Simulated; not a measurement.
# LaTl9Te6: the cell at several levels of theory

Aim: relax LaTl9Te6 built on the database structure prototype with PBE-D3(BJ) and r2SCAN+rVV10 and see how far the functionals disagree on the cell.

Program: an electronic-structure code. PAW datasets, plane waves, zero pressure. (Simulation; spin polarisation is off.)

## 1. The structure to begin with

The symmetry is I4/m (No. 87, tetragonal); conventional cell a = 9.038 Å, c = 13.473 Å, 34.40 Å³ an atom. Near La stand 6 Te at 3.23–3.27 Å; near Tl stand 5 Te at 3.24–3.67 Å and 3 Tl at 3.59–3.63 Å; near Tl stand 6 Te at 3.50–3.51 Å; near Te stand 7 Tl at 3.24–3.57 Å and 1 La at 3.27 Å; near Te stand 1 La at 3.23 Å and 9 Tl at 3.51–3.67 Å.

As a file:

```cif
data_structure
_symmetry_space_group_name_H-M 'I4/m'
_symmetry_Int_Tables_number 87
_cell_length_a 9.0385
_cell_length_b 9.0385
_cell_length_c 13.4733
_cell_angle_alpha 90.000
_cell_angle_beta 90.000
_cell_angle_gamma 90.000
_cell_volume 1100.69
loop_
_atom_site_label
_atom_site_type_symbol
_atom_site_symmetry_multiplicity
_atom_site_Wyckoff_symbol
_atom_site_fract_x
_atom_site_fract_y
_atom_site_fract_z
_atom_site_occupancy
La1 La 2 a 0.00000 0.00000 0.00000 1
Tl1 Tl 16 i 0.84849 0.64405 0.15867 1
Tl2 Tl 2 b 0.50000 0.50000 0.00000 1
Te1 Te 8 h 0.67192 0.84677 0.00000 1
Te2 Te 4 e 0.50000 0.50000 0.26063 1
```

## 2. Relaxation with PBE-D3(BJ)

The input, input.yaml:

```yaml
crystal:
  lattice:
    - [-4.51924752, 4.51924752, 6.73664087]
    - [4.51924752, -4.51924752, 6.73664087]
    - [4.51924752, 4.51924752, -6.73664087]
  atoms:
    - { symbol: La, position: [0.0, 0.0, 0.0] }
    - { symbol: Tl, position: [0.80271797, 0.00715716, 0.49254137] }
    - { symbol: Tl, position: [0.51461579, 0.3101766, 0.50745863] }
    - { symbol: Tl, position: [0.3101766, 0.80271797, 0.79556081] }
    - { symbol: Tl, position: [0.00715716, 0.51461579, 0.20443919] }
    - { symbol: Tl, position: [0.19728203, 0.99284284, 0.50745863] }
    - { symbol: Tl, position: [0.48538421, 0.6898234, 0.49254137] }
    - { symbol: Tl, position: [0.6898234, 0.19728203, 0.20443919] }
    - { symbol: Tl, position: [0.99284284, 0.48538421, 0.79556081] }
    - { symbol: Tl, position: [0.5, 0.5, 0.0] }
    - { symbol: Te, position: [0.84676603, 0.67191617, 0.5186822] }
    - { symbol: Te, position: [0.15323397, 0.32808383, 0.4813178] }
    - { symbol: Te, position: [0.32808383, 0.84676603, 0.17484986] }
    - { symbol: Te, position: [0.67191617, 0.15323397, 0.82515014] }
    - { symbol: Te, position: [0.76063412, 0.76063412, 0.0] }
    - { symbol: Te, position: [0.23936588, 0.23936588, 0.0] }
kpoints:
  mp_grid: { grid: [4, 4, 4] }
hamiltonian:
  xc: pbe
  dispersion: d3bj
scf:
  occupations: { method: fermi_dirac, width: 0.02 }
relax:
  f_tol: 0.005
  cell: {}
output:
  write_density: true
  write_potential: true
  elf: true
  volumetric_format: npy
```

After this run come: Relaxing with r2SCAN+rVV10.

**Question.** What will these runs give? Wanted: for each run, a; c; volume; space group; SCF geometries.

As calculated:

| level | a (Å) | c (Å) | volume (Å³/atom) | space group | SCF geometries |
| --- | --- | --- | --- | --- | --- |
| PBE-D3(BJ) | 8.887 | 13.250 | 32.701 | I4/m | 7 |
| r2SCAN+rVV10 | 8.939 | 13.246 | 33.075 | I4/m | 6 |

In words: From the start to the first minimum the volume moved by -4.9 %. PBE-D3(BJ) gives the smallest cell and r2SCAN+rVV10 the largest; they differ by 1.1 % in volume, a mean of 0.4 % in length.

Wall times with 16 atoms in the input: PBE-D3(BJ) relaxation, 15 s; r2SCAN+rVV10 relaxation, 22 s. They ran on one NVIDIA H100 GPU, with 2 threads of AMD EPYC 7R13 (Zen 3). Each time covers all that its run computed. The hosts were shared, and the program was a development build.
